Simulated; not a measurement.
# Sr2H6Os: a trial structure relaxed

Where does Sr2H6Os go from the start given, Li2ZrF6 type (P-31m, No. 162)?

Program: an electronic-structure code. Level of theory: DFT PBE, scalar-relativistic, plane waves, PAW. These are calculated values, not measurements.

## 1. The system as given

The structure is trigonal, space group P-31m (No. 162). Conventional cell: a = 5.114 Å, b = 5.114 Å, c = 4.785 Å, α = 90.00°, β = 90.00°, γ = 120.00°. Around Sr (site symmetry 32) lie 6 H at 2.11 Å. H (site symmetry m) is surrounded by 1 Os at 2.05 Å and 2 Sr at 2.11 Å. Around Os (site symmetry -3m) lie 6 H at 2.05 Å.

Structure file:

```xyz
9
Lattice="5.1139 0.0000 0.0000 -2.5569 4.4287 0.0000 0.0000 0.0000 4.7853" Properties=species:S:1:pos:R:3 pbc="T T T"
Sr    0.0000    2.9525    2.3926
Sr    2.5569    1.4762    2.3926
H     1.7029    0.0000    1.1485
H    -0.8515    1.4748    1.1485
H     1.7055    2.9540    1.1485
H    -1.7055    2.9540    3.6368
H     3.4110    0.0000    3.6368
H     0.8515    1.4748    3.6368
Os    0.0000    0.0000    0.0000
```

## 2. Probe: one point at the start

The input, input.yaml:

```yaml
crystal:
  lattice:
    - [5.1138683057, 0.0, 0.0]
    - [-2.5569341528, 4.4287398644, 0.0]
    - [0.0, 0.0, 4.7852648745]
  atoms:
    - { symbol: Sr, position: [0.3333333333, 0.6666666667, 0.5] }
    - { symbol: Sr, position: [0.6666666667, 0.3333333333, 0.5] }
    - { symbol: H, position: [0.333, 0.0, 0.24] }
    - { symbol: H, position: [0.0, 0.333, 0.24] }
    - { symbol: H, position: [0.667, 0.667, 0.24] }
    - { symbol: H, position: [0.0, 0.667, 0.76] }
    - { symbol: H, position: [0.667, 0.0, 0.76] }
    - { symbol: H, position: [0.333, 0.333, 0.76] }
    - { symbol: Os, position: [0.0, 0.0, 0.0] }
basis:
  ecutwfc: 420
kpoints:
  mp_grid: { grid: [6, 6, 4] }
hamiltonian:
  xc: pbe
scf:
  occupations: { method: gaussian, width: 0.1 }
  lower_state_search: "off"
output:
  forces: true
  stress: true
  eigenvalues: true
```

Launch:

```console
$ dft run input.yaml --threads 1 --pin off --max-ram 2560MiB --backend cpu --events-out ev --progress --plain --runs-dir out
```

The program printed, cut to the lines that bear on the results:

```text
[...]
SCF converged after 7 iterations
Free energy (F): -18564.784904 eV
[...]
E sigma→0 (E₀):  -18564.784904 eV
Fermi energy:    8.365158 eV
[...]
--- Forces (eV/Å), atoms counted from 1 ---
  atom   1  Sr     0.00000000     0.00000000    -0.00000000
  atom   2  Sr    -0.00000000    -0.00000000     0.00000000
  atom   3  H     -2.53093617     0.00000000    -2.18254948
  atom   4  H      1.26546808    -2.19185502    -2.18254948
  atom   5  H      1.26546808     2.19185502    -2.18254948
  atom   6  H     -1.26546808     2.19185502     2.18254948
  atom   7  H      2.53093617    -0.00000000     2.18254948
  atom   8  H     -1.26546808    -2.19185502     2.18254948
[...]
--- Stress (GPa, compression-positive) ---
        7.240220       0.000000       0.000000
        0.000000       7.240220       0.000000
        0.000000       0.000000      -6.964978
  P = ⅓ Tr σ = 2.5052 GPa (25.052 kbar)
--- Band table (eV; the first three rows and the last of 24) ---
[...]
```

It took 4.4 s on 1 thread of Arm Neoverse V1, shared host; peak memory 0.37 GiB.

From the probe: pressure 2.5 GPa, largest force 3.34 eV/Å, gap on this mesh 1.23 eV. With stress or forces this large, a rough relaxation on a coarse mesh goes ahead of the careful one.

(Continued in part 2 of 3.)
